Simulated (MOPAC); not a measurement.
# Si2H4Cl2O (SMILES Cl[SiH2]O[SiH2]Cl) at PM3, part 2 of 2

MOPAC 23.2.5. The steps go on from the part before.

### 3 The doublet cation: a single-point energy at PM3

Input file mol.mop:

```
PM3 DOUBLET 1SCF DISP CHARGE=1 AUX(PRECISION=6) THREADS=1


Cl    -2.139144 +1     1.408569 +1     1.264669 +1
Si    -0.064860 +1     1.231072 +1     0.866128 +1
O      0.140115 +1    -0.333609 +1     0.348468 +1
Si    -0.049262 +1    -0.885666 +1    -1.206373 +1
Cl     1.819842 +1    -0.536427 +1    -2.143084 +1
H      0.265055 +1     2.293771 +1    -0.137123 +1
H      0.652233 +1     1.459555 +1     2.160168 +1
H     -0.277537 +1    -2.365079 +1    -1.219303 +1
H     -1.074876 +1    -0.166888 +1    -2.028636 +1
```

Launch:

```console
$ mopac mol.mop
```

mol.out:

```text
MOPAC v23.2.5
PM3 CALCULATION RESULTS

 *  PM3        - The PM3 Hamiltonian to be used
 *  DOUBLET    - SPIN STATE DEFINED AS A DOUBLET
 *
 *
 *
 *                 CHARGE ON SYSTEM = +1
 *
 *
 *
 *  1SCF       - DO 1 SCF AND THEN STOP
 *  THREADS=1  - MULTI-THREADING NOT USED
 *  AUX        - OUTPUT AUXILIARY INFORMATION
 *  DISP       - PRINT DISPERSION AND HYDROGEN BOND ENERGIES
PM3 DOUBLET 1SCF DISP CHARGE=1 AUX(PRECISION=6) THREADS=1

   ATOM   CHEMICAL          X               Y               Z
  NUMBER   SYMBOL      (ANGSTROMS)     (ANGSTROMS)     (ANGSTROMS)

     1      Cl         -2.13914400  *   1.40856900  *   1.26466900  *
     2      Si         -0.06486000  *   1.23107200  *   0.86612800  *
     3       O          0.14011500  *  -0.33360900  *   0.34846800  *
     4      Si         -0.04926200  *  -0.88566600  *  -1.20637300  *
     5      Cl          1.81984200  *  -0.53642700  *  -2.14308400  *
     6       H          0.26505500  *   2.29377100  *  -0.13712300  *
     7       H          0.65223300  *   1.45955500  *   2.16016800  *
     8       H         -0.27753700  *  -2.36507900  *  -1.21930300  *
     9       H         -1.07487600  *  -0.16688800  *  -2.02863600  *

          CARTESIAN COORDINATES

    NO.       ATOM           X           Y           Z

     1        Cl         -2.1391      1.4086      1.2647
     2        Si         -0.0649      1.2311      0.8661
     3         O          0.1401     -0.3336      0.3485
     4        Si         -0.0493     -0.8857     -1.2064
     5        Cl          1.8198     -0.5364     -2.1431
     6         H          0.2651      2.2938     -0.1371
     7         H          0.6522      1.4596      2.1602
     8         H         -0.2775     -2.3651     -1.2193
     9         H         -1.0749     -0.1669     -2.0286

           Empirical Formula: H4 O Cl2 Si2  =     9 atoms

      MOLECULAR POINT GROUP   :   C2

 DOUBLET STATE CALCULATION

          UHF CALCULATION, NO. OF ALPHA ELECTRONS =   16
                           NO. OF BETA  ELECTRONS =   15

 -------------------------------------------------------------------------------
 PM3 DOUBLET 1SCF DISP CHARGE=1 AUX(PRECISION=6) THREADS=1

     1SCF WAS SPECIFIED, SO BFGS WAS NOT USED
     SCF FIELD WAS ACHIEVED

                              PM3 CALCULATION

          FINAL HEAT OF FORMATION =         50.95030 KCAL/MOL =     213.17604 KJ/MOL

          TOTAL ENERGY            =     -26033.68133 KCAL/MOL = ELECTRONIC ENERGY + CORE-CORE REPULSION
          ENERGY OF ATOMS         =      26084.63162 KCAL/MOL
                              SUM =         50.95030 KCAL/MOL
          DISPERSION ENERGY       =          0.00000 KCAL/MOL
                              SUM =         50.95030 KCAL/MOL = FINAL HEAT OF FORMATION

          TOTAL ENERGY            =      -1128.92727 EV
          ELECTRONIC ENERGY       =      -2979.82873 EV
          CORE-CORE REPULSION     =       1850.90146 EV
          COSMO AREA              =        158.56 SQUARE ANGSTROMS
          COSMO VOLUME            =        159.02 CUBIC ANGSTROMS

          IONIZATION POTENTIAL    =         13.269298 EV
          ALPHA SOMO LUMO (EV)    =        -13.318 -5.799
          BETA  SOMO LUMO (EV)    =        -13.269 -9.452
          NO. OF ALPHA ELECTRONS  =         16
          NO. OF BETA  ELECTRONS  =         15
          MOLECULAR WEIGHT        =        147.1080         POINT GROUP:  C2

          MOLECULAR DIMENSIONS (Angstroms)

            Atom       Atom       Distance
           Cl     5   Cl     1     5.57399
            H     9    H     7     4.42241
            H     8    H     6     3.87373

          SCF CALCULATIONS        =          1

          WALL-CLOCK TIME         =      0.117 SECONDS
          COMPUTATION TIME        =      0.115 SECONDS

   ATOM   CHEMICAL          X               Y               Z
  NUMBER   SYMBOL      (ANGSTROMS)     (ANGSTROMS)     (ANGSTROMS)

     1      Cl         -2.13914400  *   1.40856900  *   1.26466900  *
     2      Si         -0.06486000  *   1.23107200  *   0.86612800  *
     3       O          0.14011500  *  -0.33360900  *   0.34846800  *
     4      Si         -0.04926200  *  -0.88566600  *  -1.20637300  *
     5      Cl          1.81984200  *  -0.53642700  *  -2.14308400  *
     6       H          0.26505500  *   2.29377100  *  -0.13712300  *
     7       H          0.65223300  *   1.45955500  *   2.16016800  *
     8       H         -0.27753700  *  -2.36507900  *  -1.21930300  *
     9       H         -1.07487600  *  -0.16688800  *  -2.02863600  *

                             CARTESIAN COORDINATES

   1   Cl       -2.139144000     1.408569000     1.264669000
   2   Si       -0.064860000     1.231072000     0.866128000
   3    O        0.140115000    -0.333609000     0.348468000
   4   Si       -0.049262000    -0.885666000    -1.206373000
   5   Cl        1.819842000    -0.536427000    -2.143084000
   6    H        0.265055000     2.293771000    -0.137123000
   7    H        0.652233000     1.459555000     2.160168000
   8    H       -0.277537000    -2.365079000    -1.219303000
   9    H       -1.074876000    -0.166888000    -2.028636000

           Empirical Formula: H4 O Cl2 Si2  =     9 atoms

      MOLECULAR POINT GROUP   :   C2

          ALPHA EIGENVALUES
 -60.78281 -57.83477 -40.33173 -22.02585 -20.88625 -19.37799 -19.04232 -17.99122
 -17.01086 -16.64366 -16.21389 -15.83742 -15.24396 -14.60058 -13.70022 -13.31763
  -5.79932  -4.21405  -3.83527  -3.26404  -3.18495  -2.58388  -1.74618  -1.14716

           BETA EIGENVALUES
 -59.03756 -57.80118 -40.29515 -21.64751 -20.18559 -19.01556 -18.67124 -17.75615
 -16.48236 -15.98735 -15.69245 -15.08554 -14.52880 -13.67135 -13.26930  -9.45162
  -5.55068  -3.89248  -3.57047  -3.10447  -2.76110  -2.32156  -1.68698  -1.12488

              NET ATOMIC CHARGES AND DIPOLE CONTRIBUTIONS

  ATOM NO.   TYPE          CHARGE      No. of ELECS.   s-Pop       p-Pop
    1         Cl          -0.301827        7.3018     1.97368     5.32815
    2         Si           0.981274        3.0187     0.90969     2.10903
    3          O          -0.587374        6.5874     1.75141     4.83597
    4         Si           1.148481        2.8515     0.91189     1.93963
    5         Cl           0.103080        6.8969     1.97237     4.92455
    6          H          -0.149499        1.1495     1.14950
    7          H          -0.101449        1.1014     1.10145
    8          H          -0.050916        1.0509     1.05092
    9          H          -0.041771        1.0418     1.04177
 DIPOLE           X         Y         Z       TOTAL
 POINT-CHG.     3.220    -3.388    -5.512     7.227
 HYBRID         0.090    -0.383     0.143     0.419
 SUM            3.311    -3.772    -5.369     7.350

          ATOMIC ORBITAL ELECTRON POPULATIONS

     Atom    s        px        py        pz
    1 Cl   1.97368   1.41534   1.95210   1.96071
    2 Si   0.90969   0.66814   0.60280   0.83809
    3  O   1.75141   1.83299   1.51545   1.48753
    4 Si   0.91189   0.61781   0.73409   0.58773
    5 Cl   1.97237   1.52821   1.59957   1.79677
    6  H   1.14950
    7  H   1.10145
    8  H   1.05092
    9  H   1.04177

                    (SZ)    =    0.500000
                    (S**2)  =    0.788093

          ATOMIC ORBITAL SPIN POPULATIONS

    Atom   Total    s     px     py     pz
         Atomic
    1 Cl  0.0092  0.000  0.002  0.007  0.001
    2 Si -0.0109 -0.004 -0.001 -0.001 -0.005
    3  O  0.0929  0.000  0.013  0.050  0.029
    4 Si -0.1776 -0.075 -0.037 -0.042 -0.024
    5 Cl  0.5245  0.001  0.064  0.367  0.091
    6  H  0.0117  0.012
    7  H  0.0009  0.001
    8  H  0.2349  0.235
    9  H  0.3145  0.314

 *                    *
 * JOB ENDED NORMALLY *
 *                    *

 TOTAL JOB TIME:             0.13 SECONDS

 == MOPAC DONE ==
```

Wall time 0.14 s (1 thread of Arm Neoverse N1, shared host).

### 4 Outcome

This closing draws on all 2 parts.

At PM3:

| quantity | value |
| --- | --- |
| run 2, PM3: heat of formation | -172.5 kcal/mol |
| run 2, PM3: lowest harmonic wavenumber | 25 cm⁻¹ |
| run 2, PM3: highest harmonic wavenumber | 1927 cm⁻¹ |
| run 2, PM3: zero-point energy | 98.6 kJ/mol |
| doublet cation: total energy | -41.48731 Eh |
| doublet cation: HOMO energy (over α and β) | -13.27 eV |
| doublet cation: LUMO energy (over α and β) | -9.45 eV |
| doublet cation: heat of formation | 51.0 kcal/mol |
| doublet cation: ⟨S²⟩ | 0.788 |
| vertical ionisation energy (to the doublet cation) | 9.691 eV |

In words: Removing an electron at fixed nuclei costs 9.69 eV (935 kJ/mol). All 21 modes (run 2, PM3) are real, though the softest (25 cm⁻¹) is within numerical noise.
